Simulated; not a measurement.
# RbNa2PdO2: a short molecular-dynamics run, part 2 of 2

What does RbNa2PdO2 do over 20 steps of 1 fs at constant energy, with velocities drawn for 900 K? The cell is a partly substituted structure of 12 atoms, taken as it stands, without a relaxation.

DFT PBE, plane waves, PAW, scalar-relativistic, no spin polarisation.

### Step 5. Positions and forces

Extended XYZ, with forces in eV/Å:

```xyz
12
Lattice="9.778 0.297 0.154 0.167 5.674 0.062 0.064 0.045 4.074" Properties=species:S:1:pos:R:3:forces:R:3 pbc="T T T" time_fs=2.0 T=875 dE=0.0360
O     6.501    1.716    2.096    1.020   -0.785    0.045
O     3.470    4.333    2.172    1.654   -1.590    0.191
O     1.665    1.474    4.075   -1.286   -1.199    0.197
O     8.337    4.693    0.208    0.238   -0.412   -1.084
Pd    5.090    2.917    2.305   -2.415    1.931   -0.813
Pd    9.936    5.982    4.242    1.183    0.914    0.115
Rb    5.291    5.659    4.201   -0.236    0.203    0.104
Rb    9.884    2.974    2.216   -0.011    0.294   -0.073
Na    7.256    2.700    4.090    0.134   -0.110    0.357
Na    2.721    3.397    0.116    0.057    0.043    0.101
Na    2.341    0.555    2.123   -0.206    0.243   -0.255
Na    7.783    5.412    2.065   -0.133    0.469    1.115
12
Lattice="9.778 0.297 0.154 0.167 5.674 0.062 0.064 0.045 4.074" Properties=species:S:1:pos:R:3:forces:R:3 pbc="T T T" time_fs=5.0 T=843 dE=0.0812
O     6.499    1.688    2.044    0.468   -0.227    0.266
O     3.454    4.354    2.209    1.797   -1.853    0.058
O     1.661    1.475    4.097   -1.296   -1.265    0.070
O     8.333    4.686    0.218    0.321   -0.421   -1.195
Pd    5.081    2.929    2.306   -1.885    1.427   -0.833
Pd    9.937    5.971    4.239    1.206    0.956    0.164
Rb    5.297    5.655    4.203   -0.200    0.226    0.100
Rb    9.883    2.977    2.212    0.006    0.239   -0.044
Na    7.264    2.705    4.103    0.058   -0.164    0.215
Na    2.695    3.398    0.107    0.104    0.077    0.201
Na    2.374    0.549    2.128   -0.375    0.512   -0.202
Na    7.811    5.419    2.065   -0.204    0.491    1.198
12
Lattice="9.778 0.297 0.154 0.167 5.674 0.062 0.064 0.045 4.074" Properties=species:S:1:pos:R:3:forces:R:3 pbc="T T T" time_fs=8.0 T=823 dE=0.1091
O     6.499    1.659    1.995   -0.045    0.292    0.495
O     3.447    4.365    2.246    1.864   -2.011   -0.067
O     1.650    1.469    4.119   -1.263   -1.289   -0.045
O     8.331    4.676    0.221    0.393   -0.387   -1.211
Pd    5.070    2.942    2.307   -1.376    0.913   -0.872
Pd    9.938    5.961    4.235    1.202    0.966    0.212
Rb    5.302    5.651    4.205   -0.154    0.250    0.094
Rb    9.881    2.980    2.208    0.008    0.192   -0.015
Na    7.272    2.710    4.117   -0.006   -0.202    0.091
Na    2.668    3.401    0.100    0.129    0.077    0.291
Na    2.405    0.545    2.131   -0.510    0.722   -0.162
Na    7.839    5.427    2.070   -0.242    0.477    1.190
12
Lattice="9.778 0.297 0.154 0.167 5.674 0.062 0.064 0.045 4.074" Properties=species:S:1:pos:R:3:forces:R:3 pbc="T T T" time_fs=10.0 T=822 dE=0.1115
O     6.499    1.641    1.963   -0.329    0.581    0.641
O     3.448    4.366    2.271    1.857   -2.032   -0.147
O     1.639    1.461    4.134   -1.217   -1.280   -0.117
O     8.330    4.668    0.220    0.432   -0.342   -1.169
Pd    5.063    2.951    2.306   -1.080    0.593   -0.901
Pd    9.940    5.955    4.233    1.186    0.956    0.243
Rb    5.306    5.649    4.206   -0.121    0.266    0.089
Rb    9.880    2.982    2.205    0.002    0.165    0.005
Na    7.278    2.712    4.126   -0.041   -0.218    0.017
Na    2.651    3.402    0.095    0.135    0.058    0.347
Na    2.424    0.544    2.133   -0.571    0.804   -0.140
Na    7.858    5.434    2.075   -0.252    0.449    1.132
12
Lattice="9.778 0.297 0.154 0.167 5.674 0.062 0.064 0.045 4.074" Properties=species:S:1:pos:R:3:forces:R:3 pbc="T T T" time_fs=12.0 T=832 dE=0.0975
O     6.499    1.624    1.933   -0.559    0.815    0.778
O     3.454    4.363    2.295    1.800   -1.971   -0.226
O     1.625    1.450    4.148   -1.151   -1.250   -0.183
O     8.331    4.659    0.216    0.463   -0.281   -1.090
Pd    5.055    2.961    2.306   -0.816    0.296   -0.926
Pd    9.941    5.949    4.230    1.159    0.934    0.273
Rb    5.309    5.647    4.208   -0.086    0.280    0.083
Rb    9.879    2.984    2.202   -0.009    0.141    0.024
Na    7.283    2.715    4.136   -0.072   -0.228   -0.052
Na    2.634    3.404    0.091    0.131    0.026    0.402
Na    2.443    0.544    2.134   -0.606    0.829   -0.121
Na    7.875    5.441    2.083   -0.254    0.409    1.038
12
Lattice="9.778 0.297 0.154 0.167 5.674 0.062 0.064 0.045 4.074" Properties=species:S:1:pos:R:3:forces:R:3 pbc="T T T" time_fs=15.0 T=867 dE=0.0474
O     6.495    1.601    1.891   -0.806    1.063    0.961
O     3.470    4.349    2.330    1.605   -1.713   -0.343
O     1.599    1.427    4.169   -1.007   -1.163   -0.272
O     8.334    4.645    0.205    0.498   -0.173   -0.916
Pd    5.043    2.975    2.305   -0.454   -0.133   -0.955
Pd    9.945    5.941    4.227    1.092    0.873    0.315
Rb    5.314    5.644    4.210   -0.031    0.301    0.074
Rb    9.877    2.987    2.198   -0.033    0.112    0.051
Na    7.291    2.718    4.150   -0.112   -0.230   -0.147
Na    2.609    3.407    0.086    0.112   -0.038    0.478
Na    2.469    0.547    2.136   -0.612    0.762   -0.090
Na    7.901    5.453    2.097   -0.251    0.340    0.844
12
Lattice="9.778 0.297 0.154 0.167 5.674 0.062 0.064 0.045 4.074" Properties=species:S:1:pos:R:3:forces:R:3 pbc="T T T" time_fs=18.0 T=915 dE=-0.0213
O     6.487    1.585    1.855   -0.951    1.200    1.116
O     3.495    4.326    2.364    1.251   -1.258   -0.449
O     1.568    1.399    4.188   -0.799   -1.016   -0.346
O     8.340    4.630    0.188    0.517   -0.062   -0.704
Pd    5.030    2.989    2.302   -0.067   -0.593   -0.979
Pd    9.950    5.934    4.224    0.985    0.766    0.351
Rb    5.319    5.641    4.212    0.024    0.322    0.066
Rb    9.876    2.990    2.194   -0.066    0.090    0.077
Na    7.298    2.720    4.164   -0.144   -0.221   -0.232
Na    2.584    3.409    0.083    0.084   -0.110    0.544
Na    2.493    0.553    2.138   -0.578    0.604   -0.054
Na    7.926    5.467    2.115   -0.255    0.278    0.612
12
Lattice="9.778 0.297 0.154 0.167 5.674 0.062 0.064 0.045 4.074" Properties=species:S:1:pos:R:3:forces:R:3 pbc="T T T" time_fs=20.0 T=943 dE=-0.0611
O     6.479    1.578    1.834   -0.999    1.239    1.203
O     3.516    4.307    2.385    0.905   -0.847   -0.501
O     1.544    1.377    4.200   -0.617   -0.877   -0.383
O     8.346    4.620    0.175    0.522    0.004   -0.555
Pd    5.021    2.998    2.300    0.246   -0.952   -0.998
Pd    9.953    5.930    4.223    0.883    0.661    0.368
Rb    5.323    5.639    4.214    0.061    0.336    0.061
Rb    9.874    2.993    2.191   -0.091    0.079    0.092
Na    7.303    2.721    4.172   -0.162   -0.211   -0.282
Na    2.568    3.411    0.082    0.064   -0.153    0.576
Na    2.508    0.558    2.139   -0.546    0.475   -0.028
Na    7.942    5.477    2.128   -0.266    0.247    0.448
```

### Step 6. What came out

The summary covers parts 1 to 2.

| quantity | value |
| --- | --- |
| length | 20 steps of 1 fs |
| temperature, first and last step | 900 and 943 K |
| temperature, second half | mean 873 K, from 822 to 943 K |
| potential energy, second half | +3 meV/atom from the start |
| largest change of the total energy | 0.03 meV/atom |
| mean square displacement, second half | O 0.033, Na 0.018, Pd 0.005, Rb 0.001 Å² |

The temperature starts at 900 K and averages 873 K in the second half, where it still rises, from 822 to 943 K. The total energy strays from its start by at most 0.03 meV/atom, under 0.1 % of the mean kinetic energy, so a step of 1 fs is short enough over this time. No atom gets farther than 0.34 Å from its start, with the drift of the whole removed, against a typical distance of 2.2 Å between sites at the start. 20 fs on 12 atoms is far too short and small for converged averages.

The run behind this (12 atoms in its input) took 4 min on 2 threads of Arm Neoverse V2, with a peak memory of 0.66 GiB. Launch command: `dft run input.yaml --threads 2 --pin off --max-ram 2560MiB --backend cpu --events-out ev --progress --plain --runs-dir out`. The host was shared, so the time is rough. The program was a development build.
